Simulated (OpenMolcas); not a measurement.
# A workflow on C3H9Sb (trimethylantimony)

We compute a series of 8 runs (HF/def2-SVP, CASSCF(8,8)/def2-SVP, CASPT2(8,8)/def2-SVP, CASPT2[IPEA 0](8,8)/def2-SVP, SC-NEVPT2(8,8)/def2-SVP, PC-NEVPT2(8,8)/def2-SVP, MC-PDFT[tPBE](8,8)/def2-SVP, MC-PDFT[ftPBE](8,8)/def2-SVP) of C3H9Sb (trimethylantimony). 

Program for the calculation: OpenMolcas 26.06.

## (1) The structure to begin with

C3H9Sb: 13 atoms, total charge 0, spin state singlet. As SMILES, `C[Sb](C)C`. One bond was lengthened or shortened from a relaxed shape.

Bond lengths: C1–Sb2 2.157 Å, Sb2–C3 2.157 Å, Sb2–C4 2.481 Å, C1–H5 1.091 Å, C1–H6 1.091 Å, C1–H7 1.091 Å, C3–H8 1.091 Å, C3–H9 1.091 Å, C3–H10 1.091 Å, C4–H11 1.091 Å, C4–H12 1.091 Å, C4–H13 1.091 Å. Some angles: C1–Sb2–C3 94.6°, C1–Sb2–C4 94.6°, C3–Sb2–C4 94.6°, Sb2–C1–H5 109.7°, Sb2–C1–H6 110.0°, Sb2–C1–H7 109.7°, Sb2–C3–H8 110.0°, Sb2–C3–H9 109.7°, Sb2–C3–H10 109.7°, Sb2–C4–H11 109.7°.

## (2) The energy at HF/def2-SVP (RICD fitting, core potential) (run 1)

mol.xyz reads:

```xyz
13

C     -0.402168     1.834035    -0.671103
Sb     0.877492     0.141925    -1.061083
C      1.772852     0.145695     0.901347
C     -0.846730    -1.547890    -0.491030
H      0.193412     2.747455    -0.647053
H     -0.908498     1.706505     0.286817
H     -1.145368     1.923315    -1.464403
H      0.997832     0.222655     1.665327
H      2.337332    -0.775705     1.049747
H      2.455802     0.991285     0.991987
H     -0.382820    -2.531060    -0.402650
H     -1.598280    -1.586820    -1.280530
H     -1.326820    -1.287750     0.453470
```

step1.inp reads:

```
&GATEWAY
 BASLIB
 $CurrDir
 COORD
 mol.xyz
 BASIS
 def2-SVP
 GROUP
 NoSym
 RICD

&SEWARD

&SCF
 PRORBITALS
 1 2
```

The basis set def2-SVP is read from a file made from the Basis Set Exchange's data (not shown).

Launch:

```
export MOLCAS_MEM=1860
pymolcas step1.inp > step1.log
```

The program printed:

```text
--- Start Module: gateway ---
[...]
--- Stop Module: gateway /rc=_RC_ALL_IS_WELL_ ---
--- Start Module: seward ---
[...]
      Basis functions          113
--- Stop Module: seward /rc=_RC_ALL_IS_WELL_ ---
[...]
--- Start Module: scf ---
[...]
       Convergence after  11 Iterations
[...]
::    Total SCF energy                               -357.9773421809
[...]
      Total spin, S                                     0.0000000000
[...]
      Total electronic charge=   50.000000
      Total            charge=   -0.000000
[...]
      Dipole Moment (debye):
      Origin of the operator (angstrom)=    0.6809    0.1432   -0.7878
                   X=  7.9495E-02               Y=  5.7976E-01               Z=  5.1272E-01           Total=  7.7803E-01
      Quadrupole Moment (debye*angstrom):
[...]
--- Stop Module: scf /rc=_RC_ALL_IS_WELL_ ---
[...]
```

Wall time 9 s (1 thread of Arm Neoverse N1, shared host); peak memory 0.095 GiB.

## (3) A single-point energy at CASSCF(8,8)/def2-SVP (RICD fitting, core potential) (run 2)

mol.xyz is that of step 2.

step2.inp reads:

```
* C3H9Sb CASSCF
>>> EXPORT MOLCAS_PRINT=2
&gateway
baslib=$CurrDir
coord=mol.xyz
basis=def2-SVP
group=NoSym
ricd
&seward
&rasscf
fileorb=$CurrDir/step1.ScfOrb
spin=1
nactel=8 0 0
inactive=21
ras2=8
orblisting=Nothing
```

The basis set def2-SVP is read from a file made from the Basis Set Exchange's data (not shown).

Launch:

```
export MOLCAS_MEM=1860
pymolcas step2.inp > step2.log
```

The program printed:

```text
--- Start Module: gateway ---
[...]
--- Stop Module: gateway /rc=_RC_ALL_IS_WELL_ ---
--- Start Module: seward ---
[...]
      Basis functions          113
--- Stop Module: seward /rc=_RC_ALL_IS_WELL_ ---
[...]
--- Start Module: rasscf ---
[...]
      Number of active orbitals                  8
[...]
      Spin quantum number                      0.0
[...]
      Active orbitals                            8
[...]
      Number of CSFs                          1764
[...]
      Number of root(s) required                 1
[...]
      Convergence after 34 iterations
[...]
      printout of CI-coefficients larger than  0.05 for root  1
      energy=    -358.043067
      conf/sym  11111111     Coeff  Weight
             1  22220000   0.96280 0.92698
            18  22202000  -0.17255 0.02977
            60  22020200  -0.05368 0.00288
            67  22020002  -0.05892 0.00347
            75  2ud20u0d  -0.10905 0.01189
            90  20220200  -0.07253 0.00526
[...]
      Natural orbitals and occupation numbers for root  1
      sym 1:   1.987852   1.966065   1.965420   1.931158   0.073195   0.033489   0.007769   0.035052
      ************************************************************************************************************************
      *                                                    Final results                                                     *
[...]
::    RASSCF root number  1 Total energy:   -358.04306667
[...]
      Total electronic charge=   50.000000
      Total            charge=   -0.000000
[...]
      Dipole Moment (debye):
      Origin of the operator (angstrom)=    0.6809    0.1432   -0.7878
                   X= -4.7437E-02               Y=  5.0303E-01               Z=  6.0592E-01           Total=  7.8894E-01
      Quadrupole Moment (debye*angstrom):
[...]
--- Stop Module: rasscf /rc=_RC_ALL_IS_WELL_ ---
[...]
```

Run time: 30 s. Hardware: 1 thread of Arm Neoverse N1, shared host; peak memory 0.095 GiB.

## (4) The energy at CASPT2(8,8)/def2-SVP (RICD fitting, core potential) (run 3)

mol.xyz is that of step 3.

step3.input reads:

```
&GATEWAY
 BasLib = $CurrDir
 Coord = mol.xyz
 Basis = def2-SVP
 Group = NoSym
 RICD

&SEWARD

&RASSCF
 FileOrb = $CurrDir/step2.RasOrb
 Spin = 1
 Nactel = 8 0 0
 Inactive = 21
 Ras2 = 8
 OrbListing = Nothing

&CASPT2
 IPEA = 0.25
 Imaginary = 0.1
 Frozen = 7
```

The basis set def2-SVP is read from a file made from the Basis Set Exchange's data (not shown).

Launch:

```
export MOLCAS_MEM=1860
pymolcas step3.input > step3.log
```

The program printed:

```text
--- Start Module: gateway ---
[...]
      Basis functions          113
[...]
--- Start Module: rasscf ---
[...]
      Number of active orbitals                  8
[...]
      Spin quantum number                      0.0
[...]
      Active orbitals                            8
[...]
      Number of CSFs                          1764
[...]
      Number of root(s) required                 1
[...]
      Convergence after  6 iterations
[...]
      printout of CI-coefficients larger than  0.05 for root  1
      energy=    -358.043067
      conf/sym  11111111     Coeff  Weight
             1  22220000   0.96280 0.92698
            18  22202000  -0.17255 0.02978
            60  22020200  -0.05368 0.00288
            67  22020002  -0.05893 0.00347
            75  2ud20u0d  -0.10905 0.01189
            90  20220200  -0.07254 0.00526
[...]
      Natural orbitals and occupation numbers for root  1
      sym 1:   1.987851   1.966064   1.965419   1.931153   0.073199   0.033492   0.007769   0.035053
      ************************************************************************************************************************
      *                                                    Final results                                                     *
[...]
::    RASSCF root number  1 Total energy:   -358.04306667
[...]
      Total electronic charge=   50.000000
      Total            charge=   -0.000000
[...]
      Dipole Moment (debye):
      Origin of the operator (angstrom)=    0.6809    0.1432   -0.7878
                   X= -4.7568E-02               Y=  5.0303E-01               Z=  6.0603E-01           Total=  7.8904E-01
      Quadrupole Moment (debye*angstrom):
[...]
      E2 (Variational):          -0.5077503401
      Total energy:            -358.5508170137
[...]
      Reference weight:           0.84540
[...]
::    CASPT2 Root  1     Total energy:   -358.55081701
[...]
```

It took 23 s on 1 thread of Arm Neoverse N1, shared host; peak memory 0.095 GiB.

Runs 4 to 7 aren't shown in full; the table further down has their settings and results.

## (5) The energy at MC-PDFT[ftPBE](8,8)/def2-SVP (RICD fitting, core potential) (run 8)

mol.xyz is that of step 4.

step8.inp reads:

```
&GATEWAY
BasLib
$CurrDir
Coord
mol.xyz
Basis
def2-SVP
Group
NoSym
RICD
&SEWARD
&RASSCF
FileOrb
$CurrDir/step2.RasOrb
Spin
1
Nactel
8 0 0
Inactive
21
Ras2
8
OrbListing
Nothing
&MCPDFT
KSDFT
FT:PBE
```

The basis set def2-SVP is read from a file made from the Basis Set Exchange's data (not shown).

Launch:

```
export MOLCAS_MEM=1860
pymolcas step8.inp > step8.log
```

The program printed:

```text
--- Start Module: gateway ---
[...]
--- Stop Module: gateway /rc=_RC_ALL_IS_WELL_ ---
[...]
      Basis functions          113
[...]
--- Start Module: rasscf ---
[...]
      Number of active orbitals                  8
[...]
      Spin quantum number                      0.0
[...]
      Active orbitals                            8
[...]
      Number of CSFs                          1764
[...]
      Number of root(s) required                 1
[...]
      Convergence after  6 iterations
[...]
      printout of CI-coefficients larger than  0.05 for root  1
      energy=    -358.043067
      conf/sym  11111111     Coeff  Weight
             1  22220000   0.96280 0.92698
            18  22202000  -0.17255 0.02978
            60  22020200  -0.05368 0.00288
            67  22020002  -0.05893 0.00347
            75  2ud20u0d  -0.10905 0.01189
            90  20220200  -0.07254 0.00526
[...]
      Natural orbitals and occupation numbers for root  1
      sym 1:   1.987851   1.966064   1.965419   1.931153   0.073199   0.033492   0.007769   0.035053
      ************************************************************************************************************************
      *                                                    Final results                                                     *
[...]
::    RASSCF root number  1 Total energy:   -358.04306667
[...]
      Total electronic charge=   50.000000
      Total            charge=   -0.000000
[...]
      Dipole Moment (debye):
      Origin of the operator (angstrom)=    0.6809    0.1432   -0.7878
                   X= -4.7568E-02               Y=  5.0303E-01               Z=  6.0603E-01           Total=  7.8904E-01
      Quadrupole Moment (debye*angstrom):
[...]
--- Stop Module: rasscf /rc=_RC_ALL_IS_WELL_ ---
[...]
--- Start Module: mcpdft ---
[...]
::    MCPDFT root number  1 Total energy:   -359.75829495
[...]
```

Run time: 15 s. Hardware: 1 thread of Arm Neoverse N1, shared host; peak memory 0.095 GiB.

## (6) All runs side by side

```csv
run,level,active rule,inactive,energy (Eh),dipole moment (D) of the reference,wall time
1,"HF/def2-SVP (RICD fitting, core potential)",–,–,-357.977342,0.78,9 s
2,"CASSCF(8,8)/def2-SVP (RICD fitting, core potential)",frontier window,21,-358.043067,0.79,30 s
3,"CASPT2(8,8)/def2-SVP (RICD fitting, core potential)",frontier window,21,-358.550817,0.79,23 s
4,"CASPT2[IPEA 0](8,8)/def2-SVP (RICD fitting, core potential)",frontier window,21,-358.552286,0.79,23 s
5,"SC-NEVPT2(8,8)/def2-SVP (RICD fitting, core potential)",frontier window,21,-358.546668,0.79,17 s
6,"PC-NEVPT2(8,8)/def2-SVP (RICD fitting, core potential)",frontier window,21,-358.548450,0.79,16 s
7,"MC-PDFT[tPBE](8,8)/def2-SVP (RICD fitting, core potential)",frontier window,21,-359.643152,0.79,16 s
8,"MC-PDFT[ftPBE](8,8)/def2-SVP (RICD fitting, core potential)",frontier window,21,-359.758295,0.79,15 s
```

## (7) What came out

```
                                                           quantity          value
                  run 8, MC-PDFT[ftPBE](8,8)/def2-SVP: total energy  -359.75829 Eh
run 8, MC-PDFT[ftPBE](8,8)/def2-SVP: dipole moment (CASSCF density)         0.79 D
```

What this shows: Below the HF energy at the same shape and in the same basis (def2-SVP): CASSCF(8,8) -65.7 mEh; CASPT2(8,8) -573.5 mEh; CASPT2[IPEA 0](8,8) -574.9 mEh; SC-NEVPT2(8,8) -569.3 mEh; PC-NEVPT2(8,8) -571.1 mEh. Active-space methods hold only the correlation inside their space unless a perturbation or CI step follows. All runs together took 2.5 min, the longest 30 s.
